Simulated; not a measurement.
# ZrBiP3: what a guessed cell relaxes into, part 4 of 4

Where does this trial cell of ZrBiP3 go when cell and atoms are let free?

DFT PBE, scalar-relativistic, plane waves, PAW. The steps go on from the part before.

## Step 6: What came out

What follows sums up all 4 parts. Changes of volume or cell count from the first structure of part 1.

| quantity | value |
| --- | --- |
| symmetry at the end (tolerance 0.05 Å) | space group P4/mmm (No. 123) |
| conventional cell | a = 4.514 Å, b = 4.514 Å, c = 5.261 Å, α = 90.00°, β = 90.00°, γ = 90.00° |
| volume | 21.44 Å³/atom |
| energy over the elements, black P | +0.52 eV/atom |
| gap on the mesh | none (metal) |

The space group P4/mmm (No. 123) is kept, and the volume per atom shrinks by 10.9 % from the first guess. The formation energy is positive, so the separate elements lie lower. No finished test with a distortion of lower symmetry is shown, so the end may be a saddle point. The runs treat Bi without spin-orbit coupling. Other magnetic orders were not searched.

Wall times with 5 atoms in the input, where recorded: PBE single point (2 runs), 3.1 to 9.9 s each; PBE cell relaxation (2 runs), 22 to 59 s each. They ran on one thread of Arm Neoverse V2. This isn't a like-for-like benchmark. The hosts were shared, and the program was a development build.
